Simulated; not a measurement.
# NiO2 (P-3m1): further runs, part 2 of 2

The steps go on from the part before.

## 3. Elastic constants, PBEsol, collinear spin, ferromagnetic start

input.yaml reads:

```yaml
crystal:
  lattice:
    - [2.798781865, 0.0, 0.0]
    - [-1.3993909325, 2.4238161948, 0.0]
    - [0.0, 0.0, 4.618273]
  atoms:
    - { symbol: Ni, position: [0.0, 0.0, 0.5], spin: 1.0 }
    - { symbol: O, position: [0.3333333333, 0.6666666667, 0.293961] }
    - { symbol: O, position: [0.6666666667, 0.3333333333, 0.706039] }
hamiltonian:
  xc: pbesol
  pseudopotentials: { kind: paw }
magnetization:
  spin_polarized: true
kpoints:
  mp_grid: { grid: [10, 10, 6] }
scf:
  occupations: { method: gaussian, width: 0.01 }
output:
  forces: true
  stress: true
elastic:
  mode: relaxed_ion
  stencil: two_point
```

Potentials or basis: built-in PAW.

On the command line:

```bash
> dft run input.yaml --threads 2 --pin off --max-ram 5632MiB --backend cpu --events-out ev --progress --plain --runs-dir out
```

What it wrote:

```text
Warning: RAYON_NUM_THREADS=2 ignored (pool sized by the plan → 2); use --threads N
Engine: dft, aarch64-unknown-linux-gnu
Pseudopotentials: kind: paw
Pseudopotential: Ni, paw, valence charge 18, recommended cutoff 420 eV (normal), Ni.paw
Pseudopotential: O, paw, valence charge 6, recommended cutoff 420 eV (normal), O.paw
Functional definition: PBEsol
  exchange = pbesol_x
  correlation = pbesol_c
Crystal: 3 atoms, lattice volume = 31.329 Å³
Basis set: ecut = 420 eV, 603 PW (Γ), exchange–correlation on 40×40×64 points (8 copies of the dense FFT grid, shifted against one another)
Bands: 20, of which v1, the nominal top of the filled ones, is band 15 counted from 1 (14 counted from 0)
Symmetry: 12 space group operations
Space group: P-3m1 (ITA 164), of the structure as read, at distance tolerance 3.2e-5 Å
Magnetic group: BNS 164.85 (UNI 1315), of the structure as read, at distance tolerance 3.2e-5 Å
k-points: 72 of 600
Non-local potential: Ni, projectors of the file, l = 0: 3, l = 1: 2, l = 2: 3, l = 3: 1
Non-local potential: O, projectors of the file, l = 0: 2, l = 1: 2, l = 2: 1
PAW form: soft (Blöchl's): semilocal exchange-correlation on the pseudo side does not see the compensation charge
PAW frozen core: Ni, regenerated for the run's functional, and the local potential with it (the file was generated under x = pbe(κ = 0.804, μ = 0.2195149727645171), c = pbe(β = 0.06672455060314922))
PAW frozen core: O, regenerated for the run's functional, and the local potential with it (the file was generated under x = pbe(κ = 0.804, μ = 0.2195149727645171), c = pbe(β = 0.06672455060314922))
PAW one-centre angular grid: Ni, 590 points (default); XC on 64 Gauss nodes
PAW one-centre angular grid: O, 110 points (default); XC on 64 Gauss nodes
Initial density: superposition of atomic densities (chi_scale 0.1, normalization cell, long waves kept (reshape's long-wave potential 0.19 eV rms))
Starting moments: Σ|m| = 1 μB on 1 of 3 sites
Initial wavefunctions: pseudopotential atomic-orbital guess
Functional: x = pbesol(κ = 0.804, μ = 0.12345679012345678), c = pbesol(β = 0.046)
SCF 1 converged in 12 iterations: F = -6923.825037 eV  dr2 = 4.16e-9
Bands: 19, of which v1, the nominal top of the filled ones, is band 15 counted from 1 (14 counted from 0)
Initial density: read from a saved state, or passed on in memory by an earlier SCF of this step, an earlier step, the calling program or the single point that the run made first
Stability of the state it starts from, as read at its close in the collinear treatment: not read negative (Ritz values of 1 − χ₀K, real part plus size of imaginary part, from 0.65 to 0.75, by its mixing steps under the symmetry group of the SCF that read it); its run was given moments
iter 1 solved again at ethr=9.52e-8 eV; its pass at ethr=3.10e-3 eV (dr2=2.86e-5 eV) is discarded
SCF iter   1: F=—  HF=-6923.825037 eV  |F-HF|=—  |Δ(HF+E_count)|=         —  Δρ=2.12e-6 (↑2.12e-6 ↓2.12e-6)  dr2=5.62e-9  dr2_m=0.00e0  M=0.000 μB ∫|m|=0.000 μB  β_m=0.30  ethr=9.52e-8  ⟨swp⟩=4.1  Hψ=10453  notcnv=0
eigensolver tolerance schedule: the retry pair's looser diagonalisation over-reported the residual by 5082.19 of it (diagonalisation noise at 0.18 of the residual, at the tolerance the schedule requests for it); recorded, not acted on — ethr = c·dr2/N_el stays at c = 1.0e-1
preconditioner: auto → none  [insulator: Δε(μ)=0.913 eV  Ē_g=12.662 eV  σ=0.010 eV  W_gap=1.00  n_scr=8 (ndim 8)  ℏωp=31.1 eV  f_vac=0.198  D(μ)=0.00/eV (n_scr^D=0)  ε∞_Penn≈7.0]
SCF iter   2: F=—  HF=-6923.825037 eV  |F-HF|=—  |Δ(HF+E_count)|=   2.55e-7  Δρ=3.75e-6 (↑3.75e-6 ↓3.75e-6)  dr2=1.41e-8  dr2_m=0.00e0  M=0.000 μB ∫|m|=0.000 μB  β_m=0.30  ethr=1.87e-11  ⟨swp⟩=2.9  Hψ=3097  notcnv=0
SCF iter   3: F=—  HF=-6923.825037 eV  |F-HF|=—  |Δ(HF+E_count)|=   1.57e-9  Δρ=5.16e-7 (↑5.16e-7 ↓5.16e-7)  dr2=2.38e-10  dr2_m=0.00e0  M=0.000 μB ∫|m|=0.000 μB  β_m=0.25  ethr=1.87e-11  ⟨swp⟩=2.0  Hψ=1638  notcnv=0
[... 334 lines left out ...]
Free energy (F): -6923.837319 eV
Harris-Foulkes:  -6923.837319 eV  (|F-HF|=2.73e-12)
Internal energy: -6923.837319 eV  (E = F + TS)
E sigma→0 (E₀):  -6923.837319 eV
Fermi energy:    7.724896 eV
--- Per-component energies (eV) ---
  E_band       = -505.591242
  E_kinetic    = 623.505893
  E_local      = -6121.658394  (includes V_loc(G=0)·N_el)
  E_nonlocal   = 723.433834
  E_hartree    = 2568.474380
  E_xc         = -228.886245
  E_vxc        = -294.562111  (∫ρ·V_xc dr)
  E_paw        = -1887.623123  (= ΣΔE_a)
  E_vpaw       = -573.263952  (= ΣTr[D̂ρ^β])
  E_aug_tail   = 0.004728  (compensation charges beyond the density's cutoff)
  E_ewald      = -2601.356256
  E_core_change = 0.267865  (= ΣΔE_core)
  E_smearing   = -0.000000  (= −TS)
  E_closure    = -0.000000  (closes the sum)
  Σ components = -6923.837319   (vs F -6923.837319, Δ=0.00e0)
--- Forces (eV/Å), atoms counted from 1 ---
  atom   1  Ni     0.00000000     0.00000000     0.00000000
  atom   2  O      0.00000000    -0.00000000    -0.00000001
  atom   3  O     -0.00000000     0.00000000     0.00000001
  max |Σ_I F_I| component: 9.25e-18 eV/Å
--- Stress (GPa, compression-positive) ---
       -1.806394       0.000000       0.000000
        0.000000      -1.806394       0.000000
        0.000000       0.000000       0.386148
  P = ⅓ Tr σ = -1.0755 GPa (-10.755 kbar)
--- Band table (eV; the first three rows and the last of 144) ---
  k-point 0 ↑: bands = ["-96.6996", "-57.2906", "-57.2906", "-56.9844", "-12.5145", "-9.8826", "1.3600", "1.5144", "1.5144", "5.0848", "5.0848", "6.0844", "6.0844", "6.4162", "6.8973", "9.5009", "9.5009", "14.8331", "18.1876"]
  k-point 1 ↑: bands = ["-96.6996", "-57.2906", "-57.2906", "-56.9844", "-12.4910", "-9.9268", "1.5053", "1.5160", "1.5160", "5.0841", "5.0841", "6.0555", "6.0759", "6.0759", "7.0371", "9.5095", "9.5095", "15.1652", "18.1156"]
  k-point 2 ↑: bands = ["-96.6996", "-57.2906", "-57.2906", "-56.9844", "-12.4420", "-10.0166", "1.5200", "1.5200", "1.8380", "5.0827", "5.0827", "5.4731", "6.0603", "6.0603", "7.1516", "9.5276", "9.5276", "16.0072", "17.7795"]
  k-point 71 ↓: bands = ["-96.6943", "-57.3316", "-57.3217", "-56.9760", "-10.4361", "-10.2970", "1.3131", "1.3796", "2.2515", "3.5722", "3.7974", "4.4439", "5.4454", "6.2583", "6.5266", "8.8551", "8.8661", "20.3789", "21.9179"]
--- Elastic constants: 3 strain directions × 2 members + reference (group order 12) ---
  dense FFT box of the reference and of every strained cell: 20×20×32
  strains applied: 11, 33, 23; error gains: componentwise 1.00 (the most a stress slope's error grows in a printed constant), spectral 1.41 (1 for all six strains in a standard setting)
  reference relaxed by the batch: 5 steps; max|allowed force component| 4.75e-1 eV/Å at the deck's positions, 2.70e-8 at the last accepted step, 7.28e-9 by the solve of record
  largest displacement 2.6e-2 Å; the constants are those of the deck's cell at these positions:
  atoms:
    - { symbol: Ni, position: [3.9694790298431e-36, -1.3794892462911142e-36, 0.49999999999999994] }
    - { symbol: O, position: [0.3333333333333333, 0.6666666666666666, 0.2995127075721507] }
    - { symbol: O, position: [0.6666666666666666, 0.3333333333333333, 0.7004872924278492] }
  C = ∂σ_k/∂η_j (tension-positive GPa; Voigt order 11 22 33 23 13 12):
       324.250     75.074      5.149      2.083      0.000      0.000
        75.074    324.250      5.149     -2.083      0.000      0.000
         7.121      7.121     11.381      0.000      0.000      0.000
         2.064     -2.064      0.000      3.924      0.000      0.000
         0.000      0.000      0.000      0.000      3.924      2.064
        -0.000      0.000      0.000      0.000      2.083    124.588
  reference stress σ⁰ (GPa):      1.806      1.806     -0.386     -0.000     -0.000     -0.000
  C* (energy form; C + prestress term) asymmetry max|C*_kj − C*_jk| = 2.207e-1 GPa — a small one proves nothing (zero by symmetry where the batch's group is 432, −43m or m−3m); a large one is finite-difference/SCF noise where every solve meets its electron count
  moduli (Voigt/Reuss/Hill, GPa): K = 92.73/11.24/51.99   G = 64.66/7.64/36.15   E = 88.03   ν = 0.218
  mechanically stable: yes (min eigenvalue of sym C = 3.89 GPa)
  strain η (Voigt 11):  stress-route row diagonal C_11 = 324.25 GPa, energy-path curvature d²(F+E_count+ΔE)/dδ²/Ω₀ = 325.57 GPa
         δ    σ_11 (GPa)             F (eV)   n_scf  n_hpsi   n_pw
    -2.000e-3       1.1558       -6923.8378795       2   30039    628   relax 3 steps, max|allowed force component| 1.89e-5 eV/Å
     2.000e-3       2.4528       -6923.8364953       2   29840    628   relax 3 steps, max|allowed force component| 2.55e-7 eV/Å
  strain η (Voigt 33):  stress-route row diagonal C_33 = 11.38 GPa, energy-path curvature d²(F+E_count+ΔE)/dδ²/Ω₀ = 11.11 GPa
         δ    σ_33 (GPa)             F (eV)   n_scf  n_hpsi   n_pw
    -2.000e-3      -0.4096       -6923.8371785       2   12417    628   relax 2 steps, max|allowed force component| 4.35e-5 eV/Å
     2.000e-3      -0.3640       -6923.8375096       2   12469    629   relax 3 steps, max|allowed force component| 2.56e-7 eV/Å
  strain η (Voigt 23):  stress-route row diagonal C_44 = 3.92 GPa, energy-path curvature d²(F+E_count+ΔE)/dδ²/Ω₀ = 5.00 GPa
         δ    σ_23 (GPa)             F (eV)   n_scf  n_hpsi   n_pw
    -2.000e-3      -0.0080       -6923.8373133       2   29936    628   relax 3 steps, max|allowed force component| 4.38e-6 eV/Å
     2.000e-3       0.0077       -6923.8373187       4   43926    628   relax 3 steps, max|allowed force component| 2.54e-7 eV/Å
```

elastic.tsv:

```text
# convention: tension-positive GPa; Voigt order 11 22 33 23 13 12; engineering shear strains; stresses and constants hold the Pulay correction, whose part of sigma0, of c and of each member's stress the lines and columns named pulay_correction_..._gpa give (of c_energy it is that of c and, on the columns of strains 1 to 3, that of sigma0; of a layer's constants it is that of c in the plane, times a tenth of its plane spacing in ang); where a line pulay_correction_withheld stands none holds it
[... 17 lines left out ...]
6	-8.8817841970e-16	2.9605947323e-16	0.0000000000e0	0.0000000000e0	2.0825272970e0	1.2458774024e2	-8.8817841970e-16	2.9605947323e-16	0.0000000000e0	0.0000000000e0	2.0825272970e0	1.2458774024e2	-2.3129646346e-18	6.9388939039e-18	0.0000000000e0	0.0000000000e0	-3.1733849023e-2	-2.9132870874e-1
```

Wall time 50 s (2 threads of Arm Neoverse V2, shared host); peak memory 0.45 GiB.

What came out:

```yaml
Free_energy: -6923.8373 eV
Pressure: -1.1 GPa
Band_gap_on_the_k_mesh: 0.91 eV, indirect (least direct gap 1.29 eV)
Net_moment: 0.00 μB per cell
Absolute_moment: 0.00 μB per cell
Voigt_bulk_modulus: 93 GPa
```

Stress tensor (GPa, compression positive):
```
-1.81  0.00  0.00
 0.00 -1.81  0.00
 0.00  0.00  0.39
```

Elastic tensor in Voigt notation (GPa, in the Cartesian axes of the cell as first typed):
```
324  75   5   2   0   0
 75 324   5  -2   0   0
  7   7  11   0   0   0
  2  -2   0   4   0   0
  0   0   0   0   4   2
  0   0   0   0   2 125
```

Caveat: the pressure holds a Pulay correction of +0.9 GPa for the finite cutoff; the PAW data sets come from PBE, with cores solved anew for the run's functional, which leaves a small shift of forces and pressure. A hybrid or GW would open this gap; PBEsol tends to underestimate it.
